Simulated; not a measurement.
# YW2: what a guessed cell relaxes into

Where does this trial cell of YW2 go when cell and atoms are let free?

Program: an electronic-structure code. Level of theory: DFT PBE, scalar-relativistic, plane waves, PAW. These are calculated values, not measurements.

## (1) The system as given

It takes space group P4/mmm (No. 123, tetragonal). Conventional cell: a = 4.405 Å, b = 4.405 Å, c = 3.612 Å, α = 90.00°, β = 90.00°, γ = 90.00°. Around Y (site symmetry 4/mmm) lie 8 W at 3.26 Å and 2 Y at 3.61 Å. W (site symmetry 4mm) has 2 W at 1.68 to 1.93 Å as nearest neighbours.

Structure file:

```
Y W
1.0
     4.40486    0.00000    0.00000
     0.00000    4.40486    0.00000
     0.00000    0.00000    3.61183
Y W
1 2
Cartesian
  0.0000 0.0000 0.0000
  2.2024 2.2024 0.9637
  2.2024 2.2024 2.6481
```

A structure generator made this guess: random cell by space group and Wyckoff sites (P4/mmm, No. 123). Its size is a rough estimate.

## (2) The guess as it stands, on a coarse mesh

Input file input.yaml:

```yaml
crystal:
  lattice:
    - [4.40485955, 0.0, 0.0]
    - [0.0, 4.40485955, 0.0]
    - [0.0, 0.0, 3.61182626]
  atoms:
    - { symbol: "Y", position: [0.0, 0.0, 0.0] }
    - { symbol: W, position: [0.5, 0.5, 0.2668293] }
    - { symbol: W, position: [0.5, 0.5, 0.7331707] }
basis:
  ecutwfc: 420
kpoints:
  mp_grid: { grid: [4, 4, 6] }
hamiltonian:
  xc: pbe
scf:
  occupations: { method: gaussian, width: 0.1 }
  lower_state_search: "off"
output:
  forces: true
  stress: true
  eigenvalues: true
```

Started as:

```
dft run input.yaml --threads 1 --pin off --max-ram 2048MiB --backend cpu --events-out ev --progress --plain --runs-dir out
```

Output, shortened:

```text
[...]
SCF converged after 7 iterations
Free energy (F): -24597.983469 eV
[...]
E sigma→0 (E₀):  -24597.976353 eV
Entropy (-TS):   -0.014231 eV (-4.744 meV/atom)
Fermi energy:    14.165914 eV
[...]
--- Forces (eV/Å), atoms counted from 1 ---
  atom   1  Y      0.00000000     0.00000000     0.00000000
  atom   2  W      0.00000000     0.00000000   -29.51212066
  atom   3  W      0.00000000     0.00000000    29.51212066
[...]
--- Stress (GPa, compression-positive) ---
       -1.699732       0.000000       0.000000
        0.000000      -1.699732       0.000000
        0.000000       0.000000     314.072165
  P = ⅓ Tr σ = 103.5576 GPa (1035.576 kbar)
--- Band table (eV; the first three rows and the last of 24) ---
  k-point 0: bands = ["-62.4797", "-58.2142", "-33.8639", "-28.8645", "-25.7778", "-25.7778", "-22.3476", "-22.3476", "-16.0506", "-8.8040", "-8.8040", "-8.8006", "6.1295", "6.1295", "6.4072", "8.7307", "9.7745", "10.5385", "13.8449", "16.9519", "17.1344", "17.1344", "17.3585", "17.4249"]
[...]
```

Wall time 2.9 s (1 thread of Intel Xeon Platinum 8259CL at 2.50GHz (Skylake/Cascade Lake), shared host); peak memory 0.39 GiB.

The probe gives pressure 103.6 GPa, largest force 29.51 eV/Å, gap on this mesh none (metal). A cheap, loose relaxation comes first.

## (3) Rough relaxation on the coarse mesh

Edit input.yaml of step 2 so:

```diff
@@ -22 +22,6 @@
   eigenvalues: true
+relax:
+  adjacent_minimum: "off"
+  f_tol: 0.04
+  max_steps: 70
+  cell: { stress_tol: 0.4 }
```

Started as:

```
dft run input.yaml --threads 1 --pin off --max-ram 2048MiB --backend cpu --events-out ev --progress --plain --runs-dir out
```

Output:

```text
Warning: RAYON_NUM_THREADS=1 ignored (pool sized by the plan → 1); use --threads N
Engine: dft, x86_64-unknown-linux-gnu
Pseudopotentials: kind: paw
Pseudopotential: Y, paw, valence charge 11, recommended cutoff 420 eV (normal), Y.paw
Pseudopotential: W, paw, valence charge 14, recommended cutoff 420 eV (normal), W.paw
Functional definition: PBE
  parameter kappa = 0.804
  parameter beta = 0.06672455060314922
  exchange = pbe_x(kappa = kappa, mu = beta*pi^2/3)
  correlation = pbe_c(beta = beta)
Crystal: 3 atoms, lattice volume = 70.079 Å³
Basis set: ecut = 420 eV, 1357 PW (Γ), exchange–correlation on 60×60×50 points (8 copies of the dense FFT grid, shifted against one another)
Bands: 24, of which v1, the nominal top of the filled ones, is band 20 counted from 1 (19 counted from 0)
Symmetry: 16 space group operations
Space group: P4/mmm (ITA 123), of the structure as read, at distance tolerance 4.1e-5 Å
k-points: 24 of 96
Non-local potential: Y, projectors of the file, l = 0: 3, l = 1: 2, l = 2: 2, l = 3: 1
Non-local potential: W, projectors of the file, l = 0: 3, l = 1: 2, l = 2: 2, l = 3: 1
PAW form: soft (Blöchl's): semilocal exchange-correlation on the pseudo side does not see the compensation charge
PAW one-centre angular grid: Y, 590 points (default); XC on 64 Gauss nodes
PAW one-centre angular grid: W, 590 points (default); XC on 64 Gauss nodes
Initial density: superposition of atomic densities (neutral atoms: chi_scale 0, normalization atom), corrected by the library's trained network
Initial wavefunctions: pseudopotential atomic-orbital guess
Functional: x = pbe(κ = 0.804, μ = 0.2195149727645171), c = pbe(β = 0.06672455060314922)
SCF iter   1: F=—  HF=-24598.035400 eV  |F-HF|=—  |Δ(HF+E_count)|=         —  Δρ=2.14e-2  dr2=3.71e-1  ethr=1.77e-3  ⟨swp⟩=5.3  Hψ=2555  notcnv=0
preconditioner: auto → Kerker (q_TF=auto, 2.474 Å⁻¹)  [metal: Δε(μ)=0.029 eV  Ē_g=4.919 eV  σ=0.100 eV  W_gap=0.16  n_scr=18 (ndim 8)  ℏωp=17.2 eV  f_vac=0.000  D(μ)=3.31/eV (n_scr^D=30)]
SCF iter   2: F=—  HF=-24597.988846 eV  |F-HF|=—  |Δ(HF+E_count)|=   4.66e-2  Δρ=1.13e-2  dr2=7.12e-2  ethr=9.51e-4  ⟨swp⟩=1.9  Hψ=818  notcnv=0  defer=2
SCF iter   3: F=—  HF=-24597.983341 eV  |F-HF|=—  |Δ(HF+E_count)|=   5.51e-3  Δρ=2.17e-3  dr2=2.55e-3  ethr=1.82e-4  ⟨swp⟩=2.0  Hψ=912  notcnv=0  defer=2
SCF iter   4: F=—  HF=-24597.983510 eV  |F-HF|=—  |Δ(HF+E_count)|=   1.69e-4  Δρ=5.69e-4  dr2=2.15e-4  ethr=6.53e-6  ⟨swp⟩=2.1  Hψ=759  notcnv=0  defer=2
SCF iter   5: F=—  HF=-24597.983591 eV  |F-HF|=—  |Δ(HF+E_count)|=   8.10e-5  Δρ=1.25e-4  dr2=1.84e-5  ethr=5.51e-7  ⟨swp⟩=2.0  Hψ=718  notcnv=0  defer=2
SCF iter   6: F=—  HF=-24597.983469 eV  |F-HF|=—  |Δ(HF+E_count)|=   1.22e-4  Δρ=2.92e-5  dr2=8.39e-7  ethr=4.73e-8  ⟨swp⟩=2.0  Hψ=725  notcnv=0  defer=2
SCF iter   7: F=-24597.983469 eV  HF=-24597.983469 eV  |F-HF|=7.35e-9  |Δ(HF+E_count)|=   2.33e-8  Δρ=5.74e-6  dr2=1.85e-8  ethr=2.56e-10  ⟨swp⟩=7.0  Hψ=2577  notcnv=0
SCF 1 converged in 7 iterations: F = -24597.983469 eV  dr2 = 1.85e-8
relax step   1: F+E_penalty+E_count = -24597.98346875 eV  Δ(F+E_penalty+E_count) = +0.000e0 eV  max|allowed force component| = 2.951e1 eV/Å  Δτ_max = 0.0000 Å  P = +103.558 GPa  Ω = 70.079 Å³  (7 SCF iters, dr2 threshold 1.00e-7 eV, accepted)
Crystal: 3 atoms, lattice volume = 73.446 Å³
Basis set: ecut = 420 eV, 1461 PW (Γ), exchange–correlation on 60×60×50 points (8 copies of the dense FFT grid, shifted against one another)
Initial density: handed on by an earlier stage of this run
Initial wavefunctions: those handed on with the density
SCF iter   1: F=—  HF=-24604.738884 eV  |F-HF|=—  |Δ(HF+E_count)|=         —  Δρ=3.17e-2  dr2=1.32e0  ethr=3.10e-3  ⟨swp⟩=7.5  Hψ=2707  notcnv=0
preconditioner: auto → Kerker (q_TF=auto, 2.455 Å⁻¹)  [metal: Δε(μ)=0.012 eV  Ē_g=4.506 eV  σ=0.100 eV  W_gap=0.07  n_scr=18 (ndim 8)  ℏωp=16.8 eV  f_vac=0.000  D(μ)=3.86/eV (n_scr^D=30)]
SCF iter   2: F=—  HF=-24604.486224 eV  |F-HF|=—  |Δ(HF+E_count)|=   2.53e-1  Δρ=1.50e-2  dr2=2.20e-1  ethr=3.10e-3  ⟨swp⟩=2.1  Hψ=834  notcnv=0  defer=4
SCF iter   3: F=—  HF=-24604.431408 eV  |F-HF|=—  |Δ(HF+E_count)|=   5.48e-2  Δρ=2.77e-3  dr2=5.31e-3  ethr=5.63e-4  ⟨swp⟩=2.0  Hψ=974  notcnv=0  defer=5
SCF iter   4: F=—  HF=-24604.430139 eV  |F-HF|=—  |Δ(HF+E_count)|=   1.27e-3  Δρ=8.07e-4  dr2=7.43e-4  ethr=1.36e-5  ⟨swp⟩=2.2  Hψ=816  notcnv=0  defer=5
SCF iter   5: F=—  HF=-24604.430074 eV  |F-HF|=—  |Δ(HF+E_count)|=   6.45e-5  Δρ=3.06e-4  dr2=1.34e-4  ethr=1.91e-6  ⟨swp⟩=2.0  Hψ=901  notcnv=0  defer=5
SCF iter   6: F=—  HF=-24604.430053 eV  |F-HF|=—  |Δ(HF+E_count)|=   2.14e-5  Δρ=4.95e-5  dr2=3.14e-6  ethr=3.43e-7  ⟨swp⟩=2.0  Hψ=797  notcnv=0  defer=4
SCF iter   7: F=-24604.430052 eV  HF=-24604.430053 eV  |F-HF|=1.61e-7  |Δ(HF+E_count)|=   5.35e-8  Δρ=1.41e-5  dr2=2.91e-7  ethr=7.69e-10  ⟨swp⟩=7.5  Hψ=2680  notcnv=0
the search or the solves at the SCF's close seem to have found levels that the self-consistency loop had missed (the run counts 1). By its estimate they hold under 1e-12 electrons; where the run keeps them, the occupations were computed again with them
SCF 2 converged in 7 iterations: F = -24604.430052 eV  dr2 = 2.91e-7
relax step   2: F+E_penalty+E_count = -24604.43005246 eV  Δ(F+E_penalty+E_count) = -6.447e0 eV  max|allowed force component| = 5.034e0 eV/Å  Δτ_max = 0.0831 Å  P = +58.408 GPa  Ω = 73.446 Å³  energy of the carried Pulay correction = -1.722e-3 eV  (7 SCF iters, dr2 threshold 3.00e-7 eV, accepted)
Crystal: 3 atoms, lattice volume = 76.130 Å³
Basis set: ecut = 420 eV, 1493 PW (Γ), exchange–correlation on 60×60×50 points (8 copies of the dense FFT grid, shifted against one another)
iter 1 solved again at ethr=2.50e-4 eV; its pass at ethr=3.10e-3 eV (dr2=9.75e-2 eV) is discarded
SCF iter   1: F=—  HF=-24607.898717 eV  |F-HF|=—  |Δ(HF+E_count)|=         —  Δρ=1.38e-2  dr2=9.63e-2  ethr=2.50e-4  ⟨swp⟩=1.0  Hψ=3376  notcnv=0
preconditioner: auto → Resta (q_TF=auto, 2.440 Å⁻¹)  ε∞=16.7  [insulator: Δε(μ)=0.113 eV  Ē_g=4.158 eV  σ=0.100 eV  W_gap=0.55  n_scr=18 (ndim 8)  ℏωp=16.5 eV  f_vac=0.000  D(μ)=2.42/eV (n_scr^D=18)  ε∞_Penn≈16.7]
SCF iter   2: F=—  HF=-24607.876800 eV  |F-HF|=—  |Δ(HF+E_count)|=   2.19e-2  Δρ=7.68e-3  dr2=3.31e-2  ethr=2.47e-4  ⟨swp⟩=1.0  Hψ=576  notcnv=0
SCF iter   3: F=—  HF=-24607.867314 eV  |F-HF|=—  |Δ(HF+E_count)|=   9.49e-3  Δρ=1.09e-3  dr2=1.30e-3  ethr=8.49e-5  ⟨swp⟩=2.5  Hψ=932  notcnv=0
SCF iter   4: F=—  HF=-24607.867132 eV  |F-HF|=—  |Δ(HF+E_count)|=   1.82e-4  Δρ=6.14e-4  dr2=4.21e-4  ethr=3.34e-6  ⟨swp⟩=2.1  Hψ=1104  notcnv=0  defer=1
SCF iter   5: F=—  HF=-24607.867044 eV  |F-HF|=—  |Δ(HF+E_count)|=   8.81e-5  Δρ=2.20e-4  dr2=5.52e-5  ethr=1.08e-6  ⟨swp⟩=1.2  Hψ=588  notcnv=0  defer=1
SCF iter   6: F=—  HF=-24607.867021 eV  |F-HF|=—  |Δ(HF+E_count)|=   2.27e-5  Δρ=4.03e-5  dr2=8.90e-7  ethr=1.41e-7  ⟨swp⟩=2.3  Hψ=899  notcnv=0  defer=1
SCF iter   7: F=-24607.867021 eV  HF=-24607.867021 eV  |F-HF|=2.78e-9  |Δ(HF+E_count)|=   2.17e-8  Δρ=5.94e-6  dr2=2.14e-8  ethr=7.69e-10  ⟨swp⟩=5.8  Hψ=2396  notcnv=0
SCF 3 converged in 7 iterations: F = -24607.867021 eV  dr2 = 2.14e-8
relax step   3: F+E_penalty+E_count = -24607.86702084 eV  Δ(F+E_penalty+E_count) = -3.437e0 eV  max|allowed force component| = 2.134e0 eV/Å  Δτ_max = 0.0081 Å  P = +43.054 GPa  Ω = 76.130 Å³  energy of the carried Pulay correction = -3.038e-3 eV  (7 SCF iters, dr2 threshold 3.00e-7 eV, accepted)
[... from here on, the SCF cycles and remarks between the steps are left out ...]
relax step   4: F+E_penalty+E_count = -24610.24956382 eV  Δ(F+E_penalty+E_count) = -2.383e0 eV  max|allowed force component| = 8.934e-1 eV/Å  Δτ_max = 0.0001 Å  P = +25.932 GPa  Ω = 77.250 Å³  energy of the carried Pulay correction = -3.573e-3 eV  (6 SCF iters, dr2 threshold 3.00e-7 eV, accepted)
relax step   5: F+E_penalty+E_count = -24611.53777837 eV  Δ(F+E_penalty+E_count) = -1.288e0 eV  max|allowed force component| = 1.971e-1 eV/Å  Δτ_max = 0.0003 Å  P = +12.380 GPa  Ω = 79.596 Å³  energy of the carried Pulay correction = -4.669e-3 eV  (7 SCF iters, dr2 threshold 3.00e-7 eV, accepted)
relax step   6: F+E_penalty+E_count = -24612.26703142 eV  Δ(F+E_penalty+E_count) = -7.293e-1 eV  max|allowed force component| = 1.374e-1 eV/Å  Δτ_max = 0.0154 Å  P = +5.536 GPa  Ω = 78.924 Å³  energy of the carried Pulay correction = -4.359e-3 eV  (7 SCF iters, dr2 threshold 3.00e-7 eV, accepted)
relax step   7: F+E_penalty+E_count = -24612.58593734 eV  Δ(F+E_penalty+E_count) = -3.189e-1 eV  max|allowed force component| = 4.115e-1 eV/Å  Δτ_max = 0.0146 Å  P = +6.497 GPa  Ω = 73.721 Å³  energy of the carried Pulay correction = -1.859e-3 eV  (7 SCF iters, dr2 threshold 3.00e-7 eV, accepted)
relax step   8: F+E_penalty+E_count = -24612.68939489 eV  Δ(F+E_penalty+E_count) = -1.035e-1 eV  max|allowed force component| = 1.570e-1 eV/Å  Δτ_max = 0.0078 Å  P = +1.122 GPa  Ω = 77.190 Å³  energy of the carried Pulay correction = -3.545e-3 eV  (7 SCF iters, dr2 threshold 3.00e-7 eV, accepted)
relax step   9: F+E_penalty+E_count = -24612.67643629 eV  Δ(F+E_penalty+E_count) = +1.296e-2 eV  max|allowed force component| = 9.962e-1 eV/Å  Δτ_max = 0.0177 Å  P = -0.822 GPa  Ω = 76.726 Å³  energy of the carried Pulay correction = -3.324e-3 eV  (6 SCF iters, dr2 threshold 3.00e-7 eV, rejected (line search))
relax step  10: F+E_penalty+E_count = -24612.69734667 eV  Δ(F+E_penalty+E_count) = -7.952e-3 eV  max|allowed force component| = 5.053e-2 eV/Å  Δτ_max = 0.0014 Å  P = +0.414 GPa  Ω = 77.255 Å³  energy of the carried Pulay correction = -3.576e-3 eV  (8 SCF iters, accepted)
relax step  11: F+E_penalty+E_count = -24612.70239476 eV  Δ(F+E_penalty+E_count) = -5.048e-3 eV  max|allowed force component| = 3.014e-2 eV/Å  Δτ_max = 0.0038 Å  P = +0.079 GPa  Ω = 76.910 Å³  energy of the carried Pulay correction = -3.412e-3 eV  (6 SCF iters, dr2 threshold 3.00e-7 eV, accepted)
relax step  12: F+E_penalty+E_count = -24612.88908529 eV  Δ(F+E_penalty+E_count) = -1.867e-1 eV  max|allowed force component| = 1.357e-1 eV/Å  Δτ_max = 0.0000 Å  P = +3.037 GPa  Ω = 76.910 Å³  stress off target by 8.19e0 GPa  SCF on the basis re-selected at this cell (its energy is not comparable with the rows above)  (6 SCF iters)
relax step  13: F+E_penalty+E_count = -24612.94238566 eV  Δ(F+E_penalty+E_count) = -5.330e-2 eV  max|allowed force component| = 6.165e-3 eV/Å  Δτ_max = 0.0076 Å  P = +0.817 GPa  Ω = 77.691 Å³  energy of the carried Pulay correction = -1.163e-4 eV  (6 SCF iters, dr2 threshold 3.00e-7 eV, accepted)
relax step  14: F+E_penalty+E_count = -24612.94519910 eV  Δ(F+E_penalty+E_count) = -2.813e-3 eV  max|allowed force component| = 1.593e-2 eV/Å  Δτ_max = 0.0059 Å  P = -0.208 GPa  Ω = 78.546 Å³  energy of the carried Pulay correction = -2.462e-4 eV  (6 SCF iters, dr2 threshold 3.00e-7 eV, accepted)
relax step  15: F+E_penalty+E_count = -24612.94551678 eV  Δ(F+E_penalty+E_count) = -3.177e-4 eV  max|allowed force component| = 7.965e-4 eV/Å  Δτ_max = 0.0016 Å  P = -0.008 GPa  Ω = 78.351 Å³  energy of the carried Pulay correction = -2.166e-4 eV  (6 SCF iters, dr2 threshold 3.00e-7 eV, accepted)
iter 1 solved again at ethr=5.89e-8 eV; its pass at ethr=3.10e-3 eV (dr2=2.30e-5 eV) is discarded
SCF iter   1: F=—  HF=-24612.945628 eV  |F-HF|=—  |Δ(HF+E_count)|=         —  Δρ=1.11e-4  dr2=4.24e-7  ethr=5.89e-8  ⟨swp⟩=3.3  Hψ=3976  notcnv=0
preconditioner: auto → Kerker (q_TF=auto, 2.429 Å⁻¹)  [metal: Δε(μ)=0.050 eV  Ē_g=3.331 eV  σ=0.100 eV  W_gap=0.27  n_scr=18 (ndim 8)  ℏωp=16.2 eV  f_vac=0.000  D(μ)=5.12/eV (n_scr^D=56)]
SCF iter   2: F=—  HF=-24612.945712 eV  |F-HF|=—  |Δ(HF+E_count)|=   8.43e-5  Δρ=5.67e-5  dr2=1.13e-7  ethr=1.09e-9  ⟨swp⟩=1.8  Hψ=701  notcnv=0
iter 3 did not close the SCF: its close was put off for the readings that it lacked (scf_convergence_deferred on its scf_iter line)
SCF iter   3: F=-24612.945725 eV  HF=-24612.945725 eV  |F-HF|=3.64e-11  |Δ(HF+E_count)|=   1.28e-5  Δρ=1.10e-6  dr2=3.61e-10  ethr=2.89e-10  ⟨swp⟩=2.6  Hψ=1048  notcnv=0
iter 4 did not close the SCF: its close was put off for the readings that it lacked (scf_convergence_deferred on its scf_iter line)
SCF iter   4: F=-24612.945725 eV  HF=-24612.945725 eV  |F-HF|=1.82e-11  |Δ(HF+E_count)|=  3.64e-11  Δρ=1.76e-7  dr2=2.09e-11  ethr=1.00e-12  ⟨swp⟩=2.5  Hψ=973  notcnv=0
iter 5 did not close the SCF: its close was put off for the readings that it lacked (scf_convergence_deferred on its scf_iter line)
SCF iter   5: F=-24612.945725 eV  HF=-24612.945725 eV  |F-HF|=3.64e-12  |Δ(HF+E_count)|=  1.09e-11  Δρ=5.69e-8  dr2=2.97e-12  ethr=1.00e-12  ⟨swp⟩=1.0  Hψ=576  notcnv=0
iter 6 did not close the SCF: its close was put off for the readings that it lacked (scf_convergence_deferred on its scf_iter line)
SCF iter   6: F=-24612.945725 eV  HF=-24612.945725 eV  |F-HF|=1.82e-11  |Δ(HF+E_count)|=  7.28e-12  Δρ=1.69e-8  dr2=3.95e-13  ethr=1.00e-12  ⟨swp⟩=1.0  Hψ=576  notcnv=0
SCF iter   7: F=-24612.945725 eV  HF=-24612.945725 eV  |F-HF|=1.46e-11  |Δ(HF+E_count)|=    0.00e0  Δρ=5.33e-9  dr2=4.12e-14  ethr=1.00e-12  ⟨swp⟩=1.0  Hψ=1248  notcnv=0
SCF 16 converged in 7 iterations: F = -24612.945725 eV  dr2 = 4.12e-14
relax step  16: F+E_penalty+E_count = -24612.94572516 eV  Δ(F+E_penalty+E_count) = -2.084e-4 eV  max|allowed force component| = 1.108e-3 eV/Å  Δτ_max = 0.0000 Å  P = -0.010 GPa  Ω = 78.351 Å³  stress off target by 2.33e-2 GPa  SCF on the basis re-selected at this cell (its energy is not comparable with the rows above)  (7 SCF iters)
basis re-selected at this cell: Δ(F+E_penalty+E_count) = -2.084e-4 eV, ΔP = -0.002 GPa vs the last step (what re-selecting the basis moved, of the pressure what is left beyond the Pulay correction that the steps carried, after the strain that the cell walked since its last selection, with what the two solves' SCF thresholds leave and, on support functions, any second-order correction that the steps lacked; it is no measure of the basis error at this ecutwfc). This SCF's stress stands 2.33e-2 GPa from its target on what of the cell is left free (relax.cell.stress_tol is 4.00e-1 GPa) and its largest allowed force component is 1.11e-3 eV/Å (relax.f_tol is 4.00e-2 eV/Å): within both
SCF converged after 7 iterations
Free energy (F): -24612.945725 eV
Harris-Foulkes:  -24612.945725 eV  (|F-HF|=1.46e-11)
Internal energy: -24612.920127 eV  (E = F + TS)
E sigma→0 (E₀):  -24612.932926 eV
Entropy (-TS):   -0.025598 eV (-8.533 meV/atom)
Fermi energy:    11.874740 eV
--- Per-component energies (eV) ---
  E_band       = -526.877596
  E_kinetic    = 1199.792490
  E_local      = -2978.002422  (includes V_loc(G=0)·N_el)
  E_nonlocal   = 60.288993
  E_hartree    = 1082.518980
  E_xc         = -701.535027
  E_vxc        = -669.335976  (∫ρ·V_xc dr)
  E_paw        = -19952.010825  (= ΣΔE_a)
  E_vpaw       = -304.658516  (= ΣTr[D̂ρ^β])
  E_aug_tail   = -0.000116  (compensation charges beyond the density's cutoff)
  E_ewald      = -3323.972199
  E_smearing   = -0.025598  (= −TS)
  E_closure    = -0.000000  (closes the sum)
  Σ components = -24612.945725   (vs F -24612.945725, Δ=0.00e0)
--- Forces (eV/Å), atoms counted from 1 ---
  atom   1  Y      0.00000000     0.00000000     0.00000000
  atom   2  W      0.00000000     0.00000000     0.00110836
  atom   3  W      0.00000000     0.00000000    -0.00110836
  max |Σ_I F_I| component: 9.86e-32 eV/Å
--- Stress (GPa, compression-positive) ---
       -0.003344       0.000000       0.000000
        0.000000      -0.003344       0.000000
        0.000000       0.000000      -0.023285
  P = ⅓ Tr σ = -0.0100 GPa (-0.100 kbar)
--- Band table (eV; the first three rows and the last of 24) ---
  k-point 0: bands = ["-61.7724", "-61.5354", "-29.6269", "-27.1119", "-26.0640", "-26.0640", "-25.7754", "-25.7754", "-24.8667", "-9.7939", "-9.6277", "-9.6277", "5.8095", "8.4917", "8.8794", "9.6394", "9.6394", "10.6394", "11.2215", "11.9937", "12.1482", "13.2296", "15.0956", "15.0956"]
  k-point 1: bands = ["-61.7642", "-61.5439", "-29.6267", "-27.0175", "-26.0524", "-26.0524", "-25.7877", "-25.7877", "-24.9858", "-9.7963", "-9.6275", "-9.6275", "6.1050", "8.8200", "8.9561", "9.8622", "9.8622", "10.4253", "10.6909", "11.9299", "12.6512", "13.1170", "14.9941", "14.9941"]
  k-point 2: bands = ["-61.7456", "-61.5631", "-29.6263", "-26.7869", "-26.0252", "-26.0252", "-25.8162", "-25.8162", "-25.2655", "-9.8010", "-9.6272", "-9.6272", "6.8295", "9.1371", "9.1451", "10.0705", "10.4741", "10.4741", "10.8070", "11.4993", "12.8852", "12.9939", "13.5505", "13.5505"]
  k-point 23: bands = ["-61.7341", "-61.5739", "-29.6086", "-26.6365", "-26.0252", "-26.0252", "-25.8476", "-25.8476", "-25.4414", "-9.7766", "-9.7448", "-9.7448", "9.9991", "10.2993", "10.2993", "10.5660", "11.0191", "11.0191", "11.3375", "11.9111", "11.9515", "13.0413", "13.6160", "13.6160"]
--- Relaxed structure (14 steps of the walk, 13 accepted, 2 SCFs on fresh bases) ---
  F+E_penalty+E_count = -24612.94572516 eV   max|allowed force component| = 1.108e-3 eV/Å   (the final SCF, on the basis selected at the relaxed cell)
  cell:  # Å, volume = 78.3511 Å³
    - [3.9582984808093444, -2.8743066642799104e-33, 0.0]
    - [-2.8743066642799104e-33, 3.9582984808093444, 0.0]
    - [0.0, 0.0, 5.000667778550415]
  atoms:
    - { symbol: Y, position: [-4.3984371511352595e-35, -2.135794118811584e-36, 1.600966151286955e-19] }
    - { symbol: W, position: [0.5, 0.5, 0.23160531477184507] }
    - { symbol: W, position: [0.5, 0.5, 0.768394685228155] }
```

It took 47 s on 1 thread of Intel Xeon Platinum 8259CL at 2.50GHz (Skylake/Cascade Lake), shared host; peak memory 0.43 GiB.

Relaxation path:

```
step  E - E(step 1) (eV/cell)  largest force component (eV/Å)  pressure (GPa)  volume (Å³)
   1                   0.0000                         29.5121          103.56        70.08
   2                  -6.4466                          5.0342           58.41        73.45
   3                  -9.8836                          2.1344           43.05        76.13
   4                 -12.2661                          0.8934           25.93        77.25
   5                 -13.5543                          0.1971           12.38        79.60
   6                 -14.2836                          0.1374            5.54        78.92
   7                 -14.6025                          0.4115            6.50        73.72
   8                 -14.7059                          0.1570            1.12        77.19
   9                 -14.6930                          0.9962           -0.82        76.73
  10                 -14.7139                          0.0505            0.41        77.26
  11                 -14.7189                          0.0301            0.08        76.91
  12                 -14.9056                          0.1357            3.04        76.91
  13                 -14.9589                          0.0062            0.82        77.69
  14                 -14.9617                          0.0159           -0.21        78.55
  15                 -14.9620                          0.0008           -0.01        78.35
  16                 -14.9623                          0.0011           -0.01        78.35
```

Step 1 is the start. Steps 12, 16 each repeat the geometry before them on a plane-wave basis chosen anew, so the energy can jump there without any move. Step 9 was tried and not accepted.

|  | before | after | change |
| --- | --- | --- | --- |
| a (Å) | 4.405 | 3.958 | -10.1 % |
| b (Å) | 4.405 | 3.958 | -10.1 % |
| c (Å) | 3.612 | 5.001 | +38.5 % |
| volume (Å³/atom) | 23.36 | 26.12 | +11.8 % |
| shortest distance (Å) | 1.684 | 2.316 | +37.5 % |
| space group (0.01 Å) | P4/mmm | P4/mmm | same |

Forces and stress were held to the start's 16 operations: a distortion of lower symmetry was not tested.

(Continued in part 2 of 2.)
